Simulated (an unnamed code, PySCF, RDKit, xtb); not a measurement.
# TiBr2Cl2: which of the isomers drawn lies lowest?, part 2 of 2

Which of a sample of isomers of TiBr2Cl2 is the most stable in the gas at 298.15 K, and what are its properties? The sample is small against all isomers, and the most stable one of this formula need not be in it. One structure proposed beforehand is put among the starts (marked given), to see whether the search confirms or beats it.

xtb, the unnamed code and PySCF; isolated molecules. Earlier steps stand in the parts before.

## 13. Density, orbitals and dipole (PBE0/def2-TZVPD)

File input.yaml:

```yaml
crystal:
  periodic: [false, false, false]
  atoms:
    - {symbol: Br, position_ang: [-4.078286, -0.829199, 1.595462]}
    - {symbol: Br, position_ang: [-1.264305, -1.434957, -0.826555]}
    - {symbol: Cl, position_ang: [-4.617173, -0.628432, -2.002311]}
    - {symbol: Cl, position_ang: [-2.722016, 1.880275, -0.427888]}
    - {symbol: Ti, position_ang: [-3.189256, -0.219956, -0.445456]}
basis:
  gaussian:
    orbitals: def2-TZVPD
hamiltonian:
  xc: {name: PBE0}
output: {forces: true, orbitals: {seedname: orbitals}}
```

The run is started by

```sh
$ dft run input.yaml --threads 2 --pin off --max-ram 6090MiB --events-out events.jsonl --progress --plain --runs-dir runs
```

The program printed, cut to the lines that bear on the results:

```text
Warning: RAYON_NUM_THREADS=2 ignored (pool sized by the plan → 2); use --threads N
Functional definition: PBE0
  name "PBE0"
[...]
2050 factors; their error is unknown
[...]
mean field -188231.49184705 eV, -6917.3797374915 hartree, gradient 2.1e-5 eV, S^2 0.000000; 0 other end points of the search recorded, 0 dependent functions left out
[...]
reference -188231.49190828 eV, -6917.3797397415 hartree; 63, 63 occupied and 191, 191 virtual orbitals, 2050 factors
Total energy: -188231.49190828 eV, -6917.3797397415 hartree
Atom 0 at    -4.078286    -0.829199     1.595462 Å, force    -0.073823    -0.044257     0.159383 eV/Å
Atom 1 at    -1.264305    -1.434957    -0.826555 Å, force     0.151641    -0.092793    -0.034675 eV/Å
Atom 2 at    -4.617173    -0.628432    -2.002311 Å, force    -0.147875    -0.043744    -0.160855 eV/Å
Atom 3 at    -2.722016     1.880275    -0.427888 Å, force     0.049317     0.217288     0.002964 eV/Å
Atom 4 at    -3.189256    -0.219956    -0.445456 Å, force     0.020740    -0.036493     0.033183 eV/Å
Dipole moment:     0.013828    -0.024353     0.022160 e Å
```

Wall time 27 s (2 threads of AMD EPYC 7R43 (Zen 3), shared host); peak memory 1.5 GiB.

## 14. Electronic excitations (TD-CAM-B3LYP/def2-SVPD)

An in-house driver calls PySCF's response routines at TD-CAM-B3LYP/def2-SVPD; it has no typed input.

The program printed:

```text
coarse grid: 34752 points
cycle   1  E = -6917.4903038792  dE = -1.631e+00  |g| = 8.147e-01  |ddm| = 2.882e+00
cycle   2  E = -6909.3048424847  dE =  8.185e+00  |g| = 6.844e+00  |ddm| = 4.174e+00
cycle   3  E = -6917.4365358926  dE = -8.132e+00  |g| = 1.181e+00  |ddm| = 2.772e+00
cycle   4  E = -6917.7087972810  dE = -2.723e-01  |g| = 3.389e-01  |ddm| = 5.696e-01
cycle   5  E = -6917.7350849786  dE = -2.629e-02  |g| = 9.994e-02  |ddm| = 2.557e-01
cycle   6  E = -6917.7375160149  dE = -2.431e-03  |g| = 1.612e-02  |ddm| = 9.209e-02
cycle   7  E = -6917.7375784141  dE = -6.240e-05  |g| = 6.048e-03  |ddm| = 2.086e-02
cycle   8  E = -6917.7375890808  dE = -1.067e-05  |g| = 7.437e-04  |ddm| = 5.127e-03
cycle   9  E = -6917.7375896291  dE = -5.483e-07  |g| = 2.712e-04  |ddm| = 2.051e-03
final grid: 62896 points
cycle  10  E = -6917.7375493115  dE = -6.675e-08  |g| = 5.099e-04  |ddm| = 1.389e-03
cycle  11  E = -6917.7375488518  dE =  4.597e-07  |g| = 1.433e-03  |ddm| = 1.662e-03
cycle  12  E = -6917.7375493896  dE = -5.378e-07  |g| = 7.071e-05  |ddm| = 1.251e-03
cycle  13  E = -6917.7375493921  dE = -2.536e-09  |g| = 3.285e-05  |ddm| = 1.152e-04
cycle  14  E = -6917.7375493933  dE = -1.150e-09  |g| = 1.316e-05  |ddm| = 9.726e-05
cycle  15  E = -6917.7375493934  dE = -1.310e-10  |g| = 2.393e-06  |ddm| = 3.789e-05
converged SCF energy = -6917.7375493934

Static polarisability (au): isotropic 110.135, principal 102.341 109.630 118.433

Singlet excitations
state   eV       nm        f      main configurations
  1   3.7374    331.7   0.00106   H->L+1 0.94
  2   3.8283    323.9   0.00000   H-1->L 0.98
  3   3.8492    322.1   0.00926   H->L 0.73, H-2->L+1 0.24
  4   4.0686    304.7   0.01551   H-1->L+1 0.86
  5   4.0800    303.9   0.00799   H-2->L 0.90
  6   4.2078    294.7   0.02786   H-2->L+1 0.67, H->L 0.18
  7   4.3721    283.6   0.00000   H->L+4 0.68, H-3->L+1 0.28
  8   4.4039    281.5   0.00958   H->L+2 0.87

Triplet excitations (Tamm-Dancoff, eV): 3.4935 3.6257 3.6499
```

The roots found:

```csv
excited state,energy (eV),strength
1,3.737,0.0011
2,3.828,0.0000
3,3.849,0.0093
4,4.069,0.0155
5,4.080,0.0080
6,4.208,0.0279
7,4.372,0.0000
8,4.404,0.0096
```

## 15. NMR shieldings (GIAO PBE0/pcSseg-1)

An in-house driver calls PySCF's response routines at GIAO PBE0/pcSseg-1; it has no typed input.

The program printed:

```text
coarse grid: 34752 points
cycle   1  E = -6916.4801267322  dE = -1.926e+00  |g| = 1.227e+00  |ddm| = 2.903e+00
cycle   2  E = -6906.7833777316  dE =  9.697e+00  |g| = 8.220e+00  |ddm| = 3.377e+00
cycle   3  E = -6916.5795906949  dE = -9.796e+00  |g| = 7.061e-01  |ddm| = 2.689e+00
cycle   4  E = -6916.6580293430  dE = -7.844e-02  |g| = 7.371e-02  |ddm| = 4.150e-01
cycle   5  E = -6916.6583979994  dE = -3.687e-04  |g| = 5.510e-02  |ddm| = 9.313e-02
cycle   6  E = -6916.6591516907  dE = -7.537e-04  |g| = 1.278e-02  |ddm| = 4.882e-02
cycle   7  E = -6916.6591752780  dE = -2.359e-05  |g| = 3.018e-03  |ddm| = 1.330e-02
cycle   8  E = -6916.6591779665  dE = -2.688e-06  |g| = 9.697e-04  |ddm| = 4.026e-03
final grid: 62896 points
cycle   9  E = -6916.6592411570  dE =  2.638e-06  |g| = 3.706e-03  |ddm| = 3.240e-03
cycle  10  E = -6916.6591917386  dE =  4.942e-05  |g| = 1.550e-02  |ddm| = 1.197e-02
cycle  11  E = -6916.6592441066  dE = -5.237e-05  |g| = 5.087e-04  |ddm| = 9.755e-03
cycle  12  E = -6916.6592441774  dE = -7.080e-08  |g| = 3.321e-05  |ddm| = 5.786e-04
cycle  13  E = -6916.6592441776  dE = -2.683e-10  |g| = 1.001e-05  |ddm| = 3.655e-05
converged SCF energy = -6916.6592441776

GIAO shielding tensors (ppm)
atom      isotropic    diamagn.    paramagn.     s11        s22        s33       span
  0 Br     638.244    3123.485   -2485.242   -468.675   -314.002   2697.407   3166.082
  1 Br     638.410    3124.878   -2486.467   -468.541   -313.685   2697.456   3165.997
  2 Cl     -19.257    1147.140   -1166.397   -522.880   -460.455    925.565   1448.445
  3 Cl     -19.256    1148.308   -1167.564   -522.856   -460.474    925.563   1448.419
  4 Ti   -1206.632    1603.687   -2810.320  -1359.123  -1199.652  -1061.123    298.000
```

Isotropic shieldings, averaged over atoms that the bond graph makes equivalent (absolute, not shifts; non-relativistic, which misses 10 ppm and more beside bromine and heavier atoms):

```csv
atoms,shielding (ppm)
"Br1, Br2",638.3
"Cl3, Cl4",-19.3
Ti5,-1206.6
```

## 16. The cation at the same geometry (PBE0/def2-TZVPD)

File input.yaml:

```yaml
crystal:
  periodic: [false, false, false]
  atoms:
    - symbol: Br
      position_ang: [-4.078286, -0.829199, 1.595462]
    - symbol: Br
      position_ang: [-1.264305, -1.434957, -0.826555]
    - symbol: Cl
      position_ang: [-4.617173, -0.628432, -2.002311]
    - symbol: Cl
      position_ang: [-2.722016, 1.880275, -0.427888]
    - symbol: Ti
      position_ang: [-3.189256, -0.219956, -0.445456]
basis:
  gaussian: {orbitals: def2-TZVPD}
hamiltonian: {xc: {name: PBE0}}
magnetization: {spin_polarized: true, initial_magnetization: 1}
total_charge: 1
```

The run is started by

```sh
$ dft run input.yaml --threads 2 --pin off --max-ram 6090MiB --events-out events.jsonl --progress --plain --runs-dir runs
```

The program printed:

```text
Warning: RAYON_NUM_THREADS=2 ignored (pool sized by the plan → 2); use --threads N
[... 2 set-up lines as earlier in the session ...]
  parameter a = 0.25
  parameter kappa = 0.804
  parameter beta = 0.06672455060314922
  exchange = (1 - a)*pbe_x(kappa = kappa, mu = beta*pi^2/3) + a*exact_x
  correlation = pbe_c(beta = beta)
2050 factors; their error is unknown
mean field evaluation 1: about -188214.7579 eV, gradient 3.3e1 eV
mean field evaluation 2: about -188196.5474 eV, gradient 6.4e1 eV
mean field evaluation 4: about -188219.6544 eV, gradient 7.1e0 eV
mean field evaluation 8: about -188219.9721 eV, gradient 2.2e-1 eV
mean field evaluation 16: about -188220.7622 eV, gradient 2.6e-3 eV
mean field evaluation 32: about -188219.9777 eV, gradient 8.3e0 eV
mean field evaluation 64: about -188220.6032 eV, gradient 3.3e0 eV
mean field -188220.76216619 eV, -6916.9854289928 hartree, gradient 5.2e-6 eV, S^2 0.775226; 10 other end points of the search recorded, 0 dependent functions left out
reference -188220.76222506 eV, -6916.9854311562 hartree; 63, 62 occupied and 191, 192 virtual orbitals, 2050 factors
Total energy: -188220.76222506 eV, -6916.9854311562 hartree
```

Run time: 4.4 min. Hardware: 2 threads of AMD EPYC 7R43 (Zen 3), shared host; peak memory 2.7 GiB.

Difference from the parent: 10.73 eV.

## 17. The anion at the same geometry (PBE0/def2-TZVPD)

Edit input.yaml of step 16 so:

```diff
@@ -15,4 +15,5 @@
   gaussian: {orbitals: def2-TZVPD}
-hamiltonian: {xc: {name: PBE0}}
+total_charge: -1
 magnetization: {spin_polarized: true, initial_magnetization: 1}
-total_charge: 1
+hamiltonian: {xc: pbe0}
+scf: {lower_state_search: off}
```

The run is started by

```sh
$ dft run input.yaml --threads 2 --pin off --max-ram 6090MiB --events-out events.jsonl --progress --plain --runs-dir runs
```

The program printed, cut to the lines that bear on the results:

```text
Warning: RAYON_NUM_THREADS=2 ignored (pool sized by the plan → 2); use --threads N
[... 2 set-up lines as earlier in the session ...]
[...]
1687 factors; integrals over basis functions are off by at most 1.0e-3 eV
[...]
mean field -188233.99886122 eV, -6917.4718685627 hartree, gradient 4.3e-6 eV, S^2 0.753470; 0 other end points of the search recorded, 0 dependent functions left out
reference -188233.99891522 eV, -6917.4718705472 hartree; 64, 63 occupied and 190, 191 virtual orbitals, 1687 factors
Total energy: -188233.99891522 eV, -6917.4718705472 hartree
Checks for a lower state left out: stability, starts, cluster_reference, orbital_swaps, neighbouring_geometries, increment
```

Run time: 26 s. Hardware: 2 threads of AMD EPYC 7R43 (Zen 3), shared host; peak memory 0.96 GiB.

Parent less the species with the added electron: 2.51 eV.

## 18. The triplet at the same geometry (PBE0/def2-TZVPD)

File input.yaml:

```yaml
basis:
  gaussian:
    orbitals: def2-TZVPD
crystal:
  periodic: [false, false, false]
  atoms:
    - {symbol: Br, position_ang: [-4.078286, -0.829199, 1.595462]}
    - {symbol: Br, position_ang: [-1.264305, -1.434957, -0.826555]}
    - {symbol: Cl, position_ang: [-4.617173, -0.628432, -2.002311]}
    - {symbol: Cl, position_ang: [-2.722016, 1.880275, -0.427888]}
    - {symbol: Ti, position_ang: [-3.189256, -0.219956, -0.445456]}
hamiltonian:
  xc: {name: PBE0}
magnetization:
  spin_polarized: true
  initial_magnetization: 2
```

The run is started by

```sh
$ dft run input.yaml --threads 2 --pin off --max-ram 6090MiB --events-out events.jsonl --progress --plain --runs-dir runs
```

The program printed:

```text
Warning: RAYON_NUM_THREADS=2 ignored (pool sized by the plan → 2); use --threads N
[... 7 set-up lines as earlier in the session ...]
2050 factors; their error is unknown
mean field evaluation 1: about -188223.1067 eV, gradient 3.2e1 eV
mean field evaluation 2: about -188190.9348 eV, gradient 7.4e1 eV
mean field evaluation 4: about -188227.2786 eV, gradient 5.4e0 eV
mean field evaluation 8: about -188227.4726 eV, gradient 2.2e-1 eV
mean field evaluation 16: about -188228.2678 eV, gradient 3.3e-2 eV
mean field evaluation 32: about -188228.2678 eV, gradient 4.2e-5 eV
mean field evaluation 64: about -188228.0995 eV, gradient 5.7e-1 eV
```

Wall time 7.2 min (2 threads of AMD EPYC 7R43 (Zen 3), shared host).

The run was cut off at its time limit.

## 19. Summary of results

This closing draws on all 2 parts.

| quantity | value |
| --- | --- |
| lowest structure found | [Cl][Ti]([Cl])([Br])[Br], singlet |
| next finalist | [Cl][Ti]([Cl])([Br])[Br] ‡, triplet, 53.4 kcal/mol higher in G |
| share at equilibrium, among the finalists | 100.0 % |
| funnel | 8 starts, 3 minima at GFN2-xTB, 4 screening runs, 3 relaxed, 3 ranked |
| dipole moment (PBE0/def2-TZVPD) | 0.17 D |
| HOMO energy (PBE0/def2-TZVPD) | -8.93 eV |
| LUMO energy (PBE0/def2-TZVPD) | -3.72 eV |
| HOMO–LUMO gap (PBE0/def2-TZVPD) | 5.21 eV |
| lowest excitation (TD-CAM-B3LYP/def2-SVPD) | 3.74 eV (f = 0.001) |
| strongest of the states computed, same level | 4.21 eV (f = 0.028) |
| lowest triplet excitation, same level, Tamm-Dancoff | 3.49 eV |
| vertical ionisation energy | 10.73 eV |
| vertical electron affinity | 2.51 eV |

**Reading.** `[Cl][Ti]([Cl])([Br])[Br]` comes out lowest. The margin of 53.4 kcal/mol over the next finalist is beyond the usual error of the last level; it says nothing of structures that weren't ranked. PBE0-D4/def2-SVP and MP2/def2-SVP already put its bonding pattern lowest among the structures in one piece; HF/def2-SVP favours the triplet [Cl][Ti]([Cl])([Br])[Br]. The structure proposed beforehand is the winner. The search is not exhaustive (a finite list of starts, one conformer a finalist), so a lower isomer can't be ruled out. Only 1 drawn pattern was tried, so whole families of isomers are missing, and the result ranks this sample alone. The lowest isomer need not be the one that is made and kept in a bottle, which depends on barriers.

‡ marks the bonded skeleton alone, with all bonds drawn single: no Lewis structure was assigned that passes a check against the bond lengths.
